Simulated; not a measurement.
# ZrP2: the cost of one run

Computed with an electronic-structure code (DFT PBE+D3(BJ), scalar-relativistic, plane waves, PAW, unless a step's input says otherwise).

## Step 1: The starting structure

The structure is trigonal, space group R-3m (No. 166). Conventional cell: a = 3.666 Å, b = 3.666 Å, c = 16.850 Å, α = 90.00°, β = 90.00°, γ = 120.00°. Zr (site symmetry -3m) has 6 P at 2.60 Å in its first shell of neighbours. P (site symmetry 3m) is surrounded by 3 Zr at 2.60 Å.

Structure file:

```cif
data_structure
_symmetry_space_group_name_H-M 'R-3m:H'
_symmetry_Int_Tables_number 166
_cell_length_a 3.6660
_cell_length_b 3.6660
_cell_length_c 16.8501
_cell_angle_alpha 90.000
_cell_angle_beta 90.000
_cell_angle_gamma 120.000
_cell_volume 196.12
loop_
_atom_site_label
_atom_site_type_symbol
_atom_site_symmetry_multiplicity
_atom_site_Wyckoff_symbol
_atom_site_fract_x
_atom_site_fract_y
_atom_site_fract_z
_atom_site_occupancy
Zr1 Zr 3 a 0.00000 0.00000 0.00000 1
P1 P 6 c 0.66667 0.33333 0.08961 1
```

A structure generator made this guess: close-packed anion layers stacked AB|C, with sites between them filled layer by layer (R-3m, No. 166). The dimensions are guesses.

## Step 2: Probe: one point on a coarse mesh

The input, input.yaml:

```yaml
crystal:
  lattice:
    - [1.833, 1.05828304, 5.61669272]
    - [-1.833, 1.05828304, 5.61669272]
    - [0.0, -2.11656609, 5.61669272]
  atoms:
    - { symbol: Zr, position: [0.0, 0.0, 0.0] }
    - { symbol: P, position: [0.75628144, 0.75628144, 0.75628144] }
    - { symbol: P, position: [0.24371856, 0.24371856, 0.24371856] }
basis:
  ecutwfc: 420
kpoints:
  mp_grid: { grid: [6, 6, 6] }
hamiltonian:
  xc: pbe
  dispersion: d3bj
scf:
  occupations: { method: gaussian, width: 0.1 }
  lower_state_search: "off"
output:
  forces: true
  stress: true
  eigenvalues: true
```

Started as:

```console
dft run input.yaml --threads 1 --pin off --max-ram 2560MiB --backend cpu --events-out ev --progress --plain --runs-dir out
```

Q: Estimate wall time and peak memory on 1 thread of Intel Xeon at 2.50GHz (Skylake/Cascade Lake), shared host.

About 5.5 s, with a peak of 0.36 GiB.
